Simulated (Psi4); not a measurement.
# C2H6BCl (chlorodimethylborane), step by step, part 2 of 3

Psi4 1.11. The steps go on from the part before.

## 3. A structure relaxation at PBE0-D4/def2-TZVP (density fitting) (run 2)

Contents of input.dat:

```
memory 4.4 GB

molecule {
  C     -0.301688     1.128897    -0.806815
  B     -0.264425    -0.349165    -0.282234
  C      0.607636    -0.819810     0.938536
  Cl    -1.267651    -1.579680    -1.096592
  H      0.733107     1.496191    -0.983539
  H     -0.699231     1.780306     0.004484
  H     -0.906329     1.291495    -1.718399
  H     -0.033225    -1.292623     1.714026
  H      1.314710    -1.617008     0.621665
  H      1.187371    -0.002986     1.411657
  symmetry c1
}

set {
  basis                   def2-TZVP
  scf_type                df
  geom_maxiter            50
  max_force_g_convergence 0.0002
}

E, wfn = optimize('pbe0-d4', return_wfn=True)
print_variables()
```

Launch:

```sh
$ psi4 input.dat output.dat -n 2
```

output.dat:

```text
Psi4 1.11 release

gradient() will perform analytic gradient computation.

   => Loading Basis Set <=

    Name: DEF2-TZVP
    Role: ORBITAL
    Keyword: BASIS

   => PBE0-D4(BJ,EEQ)ATM: Empirical Dispersion <=

        a1 =       0.400856
        a2 =       5.029288
       alp =      16.000000
        s6 =       1.000000
        s8 =       1.200655
        s9 =       1.000000
        ga =       3.000000
        gc =       2.000000
        wf =       6.000000

         ---------------------------------------------------------
                                   SCF
                              RKS Reference
                        2 Threads,   4196 MiB Core
         ---------------------------------------------------------

  ==> Geometry <==

    Molecular point group: c1
    Full point group: C1

    Geometry (in Angstrom), charge = 0, multiplicity = 1:

       Center              X                  Y                   Z               Mass
    ------------   -----------------  -----------------  -----------------  -----------------
         C            0.250223950012     1.835325312890    -0.296259950020    12.000000000000
         B            0.287486950012     0.357263312890     0.228321049980    11.009305360000
         C            1.159547950012    -0.113381687110     1.449091049980    12.000000000000
[... 6 lines of this table left out ...]
         H            1.739282950012     0.703442312890     1.922212049980     1.007825032230

  Running in c1 symmetry.

  Rotational constants: A =      0.24726  B =      0.14584  C =      0.09498 [cm^-1]
  Rotational constants: A =   7412.79037  B =   4372.29197  C =   2847.34154 [MHz]
  Nuclear repulsion =  139.155800979013748

  Charge       = 0
  Multiplicity = 1
  Electrons    = 40
  Nalpha       = 20
  Nbeta        = 20

  ==> Algorithm <==

  SCF Algorithm Type is DF.
  DIIS enabled.
  MOM disabled.
  Fractional occupation disabled.
  Guess Type is SAD.
  Energy threshold   = 1.00e-08
  Density threshold  = 1.00e-08
  Integral threshold = 1.00e-12

  ==> Primary Basis <==

  Basis Set: DEF2-TZVP
    Blend: DEF2-TZVP
    Number of shells: 70
    Number of basis functions: 166
    Number of Cartesian functions: 186
    Spherical Harmonics?: true
    Max angular momentum: 3

  ==> DFT Potential <==

   => LibXC <=

    Version 7.1.2

   => Composite Functional: PBE0-D4BJEEQATM <=

    PBE0-d4bjeeqatm Hyb-GGA Exchange-Correlation Functional

    Deriv               =              1
    GGA                 =           TRUE
    Meta                =          FALSE

    Exchange Hybrid     =           TRUE
    MP2 Hybrid          =          FALSE

   => Exchange Functionals <=

    0.7500   Perdew, Burke & Ernzerhof

   => Exact (HF) Exchange <=

    0.2500               HF

   => Correlation Functionals <=

    1.0000   Perdew, Burke & Ernzerhof

   => LibXC Density Thresholds  <==

    XC_HYB_GGA_XC_PBEH:  1.00E-15

   => Molecular Quadrature <=

    Radial Scheme          =       TREUTLER
    Pruning Scheme         =           NONE
    Nuclear Scheme         =       TREUTLER

    Blocking Scheme        =         OCTREE
    BS radius alpha        =              1
    Pruning alpha          =              1
    Radial Points          =             75
    Spherical Points       =            302
    Total Points           =         215217
    Total Blocks           =           1651
    Max Points             =            256
    Max Functions          =            161
    Weights Tolerance      =       1.00E-15

   => Loading Basis Set <=

    Name: (DEF2-TZVP AUX)
    Role: JKFIT
    Keyword: DF_BASIS_SCF

  ==> Integral Setup <==

  DFHelper Memory: AOs need 0.101 GiB; user supplied 2.261 GiB.
  SCF_SUBTYPE=INCORE selected. In-core MEM_DF algorithm will be used.
  Using in-core AOs.

  ==> MemDFJK: Density-Fitted J/K Matrices <==

    J tasked:                   Yes
    K tasked:                   Yes
    wK tasked:                   No
    Memory [MiB]:              2315
    Algorithm:                 Core
    Schwarz Cutoff:           1E-12
    Mask sparsity (%):       1.4516
    Fitting Condition:        1E-10

   => Auxiliary Basis Set <=

  Basis Set: (DEF2-TZVP AUX)
    Blend: DEF2-UNIVERSAL-JKFIT
    Number of shells: 149
    Number of basis functions: 461
    Number of Cartesian functions: 542
    Spherical Harmonics?: true
    Max angular momentum: 4

  Cached 100.0% of DFT collocation blocks in 0.812 [GiB].

  Minimum eigenvalue in the overlap matrix is 5.9652621707E-04.
  Reciprocal condition number of the overlap matrix is 7.3044221826E-05.
    Using symmetric orthogonalization.

  ==> Pre-Iterations <==

  SCF Guess: Superposition of Atomic Densities via on-the-fly atomic UHF (no occupation information).

   -------------------------
    Irrep   Nso     Nmo
   -------------------------
     A        166     166
   -------------------------
    Total     166     166
   -------------------------

  ==> Iterations <==

                           Total Energy        Delta E     RMS |[F,P]|

[... 1 line left out ...]
   @DF-RKS iter   1:  -564.22126812563533   -2.22152e-01   5.96420e-03 ADIIS/DIIS
[... 2 lines left out ...]
   @DF-RKS iter   4:  -564.69744239956810   -6.97070e-03   3.67281e-04 ADIIS/DIIS
[... 2 lines left out ...]
   @DF-RKS iter   7:  -564.69929257562421   -2.20756e-06   1.85257e-06 DIIS
[... 2 lines left out ...]
   @DF-RKS iter  10:  -564.69929262667017   -7.88987e-11   2.24407e-08 DIIS
[... 29 lines left out ...]
    Final Occupation by Irrep:
[... 10 lines left out ...]
    One-Electron Energy =               -1051.3744923895189913
[... 2 lines left out ...]
    Empirical Dispersion Energy =          -0.0054173570469509
[... 16 lines left out ...]
 Dipole X            :         -4.6225440            4.9820305            0.3594865
[... 75 lines left out ...]
    Weights Tolerance      =       1.00E-15
[... 54 lines left out ...]
	   Step    Total Energy     Delta E     Max Force     RMS Force      Max Disp      RMS Disp   ~
[... 139 lines left out ...]
                           Total Energy        Delta E     RMS |[F,P]|
[... 3 lines left out ...]
   @DF-RKS iter   2:  -564.70041450950703    1.21807e-05   7.42697e-05 DIIS
[... 2 lines left out ...]
   @DF-RKS iter   5:  -564.70049931641915   -1.26037e-07   4.87664e-07 DIIS
[... 2 lines left out ...]
   @DF-RKS iter   8:  -564.70049931962672   -1.00044e-11   4.60571e-09 DIIS
[... 13 lines left out ...]
  @DF-RKS Final Energy:  -564.70049931962672
[... 5 lines left out ...]
    Two-Electron Energy =                 382.9843564850218058
[... 2 lines left out ...]
    VV10 Nonlocal Energy =                  0.0000000000000000
[... 16 lines left out ...]
 Dipole Y            :         -5.5070529            5.9253054            0.4182525
[... 91 lines left out ...]
	                                 ==> Convergence Check <==
[... 8 lines left out ...]
	  Convergence Criteria              o    2.00e-04 *             o             o             o
[... 102 lines left out ...]
   @DF-RKS iter   0:  -564.70054238742739   -5.64701e+02   5.92594e-05
[... 2 lines left out ...]
   @DF-RKS iter   3:  -564.70049883168963   -1.72409e-07   1.30625e-06 DIIS
[... 2 lines left out ...]
   @DF-RKS iter   6:  -564.70049885592027   -1.45974e-10   1.70638e-08 DIIS
[... 8 lines left out ...]
    Final Occupation by Irrep:
[... 10 lines left out ...]
    One-Electron Energy =               -1053.9284991294869087
[... 2 lines left out ...]
    Empirical Dispersion Energy =          -0.0054482700057326
[... 16 lines left out ...]
 Dipole X            :         -4.5793110            4.9333319            0.3540209
[... 44 lines left out ...]
    Weights Tolerance      =       1.00E-15
[... 54 lines left out ...]
	   Step    Total Energy     Delta E     Max Force     RMS Force      Max Disp      RMS Disp
[... 91 lines left out ...]
                           Total Energy        Delta E     RMS |[F,P]|
[... 3 lines left out ...]
   @DF-RKS iter   2:  -564.70050438944168   -2.46293e-07   2.15706e-06 DIIS
[... 2 lines left out ...]
   @DF-RKS iter   5:  -564.70050446286621   -7.78073e-10   7.80017e-08 DIIS
[... 2 lines left out ...]
  Energy and wave function converged.
[... 16 lines left out ...]
    Nuclear Repulsion Energy =            140.4443303810015209
[... 2 lines left out ...]
    DFT Exchange-Correlation Energy =     -34.1727840251772861
[... 2 lines left out ...]
    Total Energy =                       -564.7005044629635222
[... 16 lines left out ...]
 Dipole Z            :         -3.8060260            4.1103600            0.3043341
[... 92 lines left out ...]
	Measures of convergence in internal coordinates in au.
[... 76 lines left out ...]
    Weights Tolerance      =       1.00E-15
[... 22 lines left out ...]
   @DF-RKS iter   1:  -564.70050520218115   -6.46539e-05   9.55556e-07 DIIS
[... 2 lines left out ...]
   @DF-RKS iter   4:  -564.70050522948725   -7.22821e-10   5.86176e-08 DIIS
[... 2 lines left out ...]
  Energy and wave function converged.
[... 37 lines left out ...]
    Nuclear Repulsion Energy =            140.4544685226034062
[... 2 lines left out ...]
    DFT Exchange-Correlation Energy =     -34.1728345859081344
[... 2 lines left out ...]
    Total Energy =                       -564.7005052295401129
[... 16 lines left out ...]
 Dipole Z            :         -3.8006953            4.1047111            0.3040158
[... 27 lines left out ...]
   => Molecular Quadrature <=

    Radial Scheme          =       TREUTLER
    Pruning Scheme         =           NONE
    Nuclear Scheme         =       TREUTLER

    Blocking Scheme        =         OCTREE
    BS radius alpha        =              1
    Pruning alpha          =              1
    Radial Points          =             75
    Spherical Points       =            302
    Total Points           =         215098
    Total Blocks           =           1649
    Max Points             =            256
    Max Functions          =            162
    Weights Tolerance      =       1.00E-15

  -Total Gradient:
     Atom            X                  Y                   Z
    ------   -----------------  -----------------  -----------------
       1       -0.000007896482     0.000087578458    -0.000010275644
       2       -0.000094253329    -0.000078434516    -0.000061077165
       3        0.000124544389    -0.000088863456     0.000011357524
[... 6 lines of this table left out ...]
      10       -0.000001709435     0.000008521962     0.000001306369

	total time  =          4 seconds =       0.07 minutes

    			-----------------------------------------

    			 OPTKING 3.0: for geometry optimizations

    			        with contributions from

    			-----------------------------------------

	                            ===> Fragment 1 <==

	 Z (Atomic Numbers)          Masses                          Geom
	       6.000000            12.000000          0.47190438  3.44256535 -0.56173868
	       5.000000            11.009305          0.54242117  0.67282284  0.42833411
	       6.000000            12.000000          2.17258265 -0.21989971  2.71624721
[... 6 lines of this table left out ...]
	       1.000000             1.007825          3.24653669  1.30068068  3.60436224

	 - Coordinate -           - BOHR/RAD -       - ANG/DEG -
	 R(1,2)           =         2.942225           1.556959
	 R(1,5)           =         2.070958           1.095904
	 R(1,6)           =         2.074069           1.097550
[... 32 lines of this table left out ...]
	 D(4,2,3,10)      =        -3.112037        -178.306599

	        --- Internal Coordinate Step in ANG or DEG, aJ/ANG or AJ/DEG ---
	-------------------------------------------------------------------------------
	           Coordinate      Previous         Force          Change          New
	           ----------      --------        ------          ------        ------
	               R(1,2)       1.55696       -0.00054       -0.00020       1.55675
	               R(1,5)       1.09590        0.00013        0.00009       1.09600
	               R(1,6)       1.09755        0.00011        0.00003       1.09758
[... 32 lines of this table left out ...]
	          D(4,2,3,10)    -178.30660       -0.00000        0.69000    -177.61660
	-------------------------------------------------------------------------------

	                                 ==> Convergence Check <==

	Measures of convergence in internal coordinates in au.

	Criteria marked as inactive (o), active & met (*), and active & unmet ( ).

	----------------------------------------------------------------------------------------------
	   Step    Total Energy     Delta E     Max Force     RMS Force      Max Disp      RMS Disp
	----------------------------------------------------------------------------------------------
	  Convergence Criteria              o    2.00e-04 *             o             o             o
	----------------------------------------------------------------------------------------------
	     5    -564.70050523   -7.67e-07 o    7.66e-05 *    2.79e-05 o    1.73e-02 o    6.31e-03 o  ~
	----------------------------------------------------------------------------------------------

Next Geometry in Ang
	Fragment 1 (Ang)

	    C   0.2511933319   1.8215520635  -0.2978564755
	    B   0.2848856163   0.3570804811   0.2290894134
	    C   1.1483940961  -0.1160736657   1.4385989414
[... 6 lines of this table left out ...]
	    H   1.7097113054   0.6899145387   1.9146201479

    Final optimized geometry and variables:
    Molecular point group: c1
    Full point group: C1

    Geometry (in Angstrom), charge = 0, multiplicity = 1:

    C            0.249721043788     1.821727127860    -0.297259308352
    B            0.287036920132     0.356042515585     0.226664647462
    C            1.149681224200    -0.116365913912     1.437376121921
[... 6 lines of this table left out ...]
    H            1.717993228045     0.688290575546     1.907346358229

  Variable Map:
  ----------------------------------------------------------------------------
  "CURRENT ENERGY"                                  =>    -564.700505229540
  "CURRENT REFERENCE ENERGY"                        =>    -564.700505229540
  "DD SOLVATION ENERGY"                             =>       0.000000000000
  "DFT FUNCTIONAL TOTAL ENERGY"                     =>    -564.695057019751
  "DFT TOTAL ENERGY"                                =>    -564.700505229540
  "DFT VV10 ENERGY"                                 =>       0.000000000000
  "DFT XC ENERGY"                                   =>     -34.172834585908
  "DISPERSION CORRECTION ENERGY"                    =>      -0.005448209789
  "GRID ELECTRONS ALPHA"                            =>      19.999988639655
  "GRID ELECTRONS BETA"                             =>      19.999988639655
  "GRID ELECTRONS TOTAL"                            =>      39.999977279310
  "NUCLEAR REPULSION ENERGY"                        =>     140.454468522603
  "ONE-ELECTRON ENERGY"                             =>   -1053.937973317626
  "OPTIMIZATION ITERATIONS"                         =>       5.000000000000
  "PBE0-D4(BJ,EEQ)ATM DISPERSION CORRECTION ENERGY" =>      -0.005448209789
  "PCM POLARIZATION ENERGY"                         =>       0.000000000000
  "PE ENERGY"                                       =>       0.000000000000
  "SCF ITERATION ENERGY"                            =>    -564.700505229540
  "SCF ITERATIONS"                                  =>       6.000000000000
  "SCF TOTAL ENERGY"                                =>    -564.700505229540
  "TWO-ELECTRON ENERGY"                             =>     382.961282361180
  "XC GRID RADIAL POINTS"                           =>      75.000000000000
  "XC GRID SPHERICAL POINTS"                        =>     302.000000000000
  "XC GRID TOTAL POINTS"                            =>  215098.000000000000

  Array Variable Map:
  ----------------------------------------------------------------------------
  "-D GRADIENT"                                     =>      -0.000008872738 ... 0.000048121493 10 by 3
  "CURRENT DIPOLE"                                  =>       0.356014444346 ... 0.304015811636 1 by 3
  "CURRENT GRADIENT"                                =>      -0.000007896482 ... 0.000001306369 10 by 3
  "DFT TOTAL GRADIENT"                              =>      -0.000007896482 ... 0.000001306369 10 by 3
  "DISPERSION CORRECTION GRADIENT"                  =>      -0.000008872738 ... 0.000048121493 10 by 3
  "PBE0-D4(BJ,EEQ)ATM DISPERSION CORRECTION GRADIENT" =>      -0.000008872738 ... 0.000048121493 10 by 3
  "SCF DIPOLE"                                      =>       0.356014444346 ... 0.304015811636 1 by 3
  "SCF TOTAL ENERGIES"                              =>    -564.700440548239 ... -564.700505229540 1 by 7
  "SCF TOTAL GRADIENT"                              =>      -0.000007896482 ... 0.000001306369 10 by 3

    Psi4 run time: 0:01:07.44

[set-up sections that repeat, and orbital energies of the middle runs, are left out above]
```

On the terminal:

```text
Optimizer: Optimization complete!
```

It took 69 s on 2 threads of Intel Xeon Platinum 8259CL at 2.50GHz (Skylake/Cascade Lake), shared host; peak memory 1.4 GiB.

Steps, from the record of the run:

| step | energy from the first frame kept (eV) | largest force (eV/Å) |
| --- | --- | --- |
| 0 | 0.0000 | 0.5479 |
| 1 | -0.0328 | 0.0539 |
| 2 | -0.0328 | 0.0635 |
| 3 | -0.0330 | 0.0140 |
| 4 | -0.0330 | 0.0079 |

After the run. Bond lengths: C1–B2 1.557 Å, B2–C3 1.560 Å, B2–Cl4 1.771 Å, C1–H5 1.096 Å, C1–H6 1.098 Å, C1–H7 1.089 Å, C3–H8 1.095 Å, C3–H9 1.096 Å, C3–H10 1.091 Å. Some angles: C1–B2–C3 124.0°, C1–B2–Cl4 118.9°, C3–B2–Cl4 117.1°, B2–C1–H5 109.9°, B2–C1–H6 108.6°, B2–C1–H7 115.0°, B2–C3–H8 110.4°, B2–C3–H9 109.9°, B2–C3–H10 113.5°, H5–C1–H6 105.1°.

Runs 3 to 10 aren't shown in full; the table further down has their settings and results.

## 4. The energy at CCSD(T)/def2-TZVPP (density fitting, density fitting for correlation) (run 11)

Contents of c2h6bcl.dat:

```
memory 4400 mb

molecule m {
  0 1
  C     -0.273972     1.104825    -0.819168
  B     -0.256836    -0.356995    -0.283512
  C      0.610709    -0.834938     0.919883
  Cl    -1.283334    -1.560499    -1.080274
  H      0.717446     1.564525    -0.770644
  H     -0.906388     1.692923    -0.139419
  H     -0.682876     1.215277    -1.823410
  H      0.091159    -1.553522     1.557312
  H      1.482073    -1.365644     0.513391
  H      0.990970    -0.012216     1.529014
  symmetry c1
}

set basis def2-TZVPP
set scf_type df
set num_frozen_docc 8
set cc_type df

energy('ccsd(t)')
```

Launch:

```sh
$ psi4 -i c2h6bcl.dat -o c2h6bcl.out -n 2
```

c2h6bcl.out, cut to the lines that bear on the results:

```text
[...]
  Running in c1 symmetry.
[...]
  Nuclear repulsion =  140.476131921167166
[...]
  Multiplicity = 1
[...]
  Nalpha       = 20
  Nbeta        = 20
[...]
    Number of basis functions: 219
[...]
   @DF-RHF iter   1:  -563.36360037451846   -5.68909e-01   2.45512e-03 DIIS/ADIIS
[...]
   @DF-RHF iter  11:  -563.52624751792791   -3.36513e-11   4.31268e-09 DIIS
[...]
  @DF-RHF Final Energy:  -563.52624751792791
   => Energetics <=
    Nuclear Repulsion Energy =            140.4761319211671662
    One-Electron Energy =               -1053.5035833841163821
    Two-Electron Energy =                 349.5012039450213024
    Total Energy =                       -563.5262475179279136
[...]
      * MP2 total energy:                  -564.170829213400
[...]
      * CCSD total energy:                 -564.221261651690
[...]
      * CCSD(T) total energy                -564.248885205450
[...]
```

Wall time 9.1 min (2 threads of Intel Xeon Platinum 8259CL at 2.50GHz (Skylake/Cascade Lake), shared host); peak memory 0.69 GiB.

(Continued in part 3 of 3.)
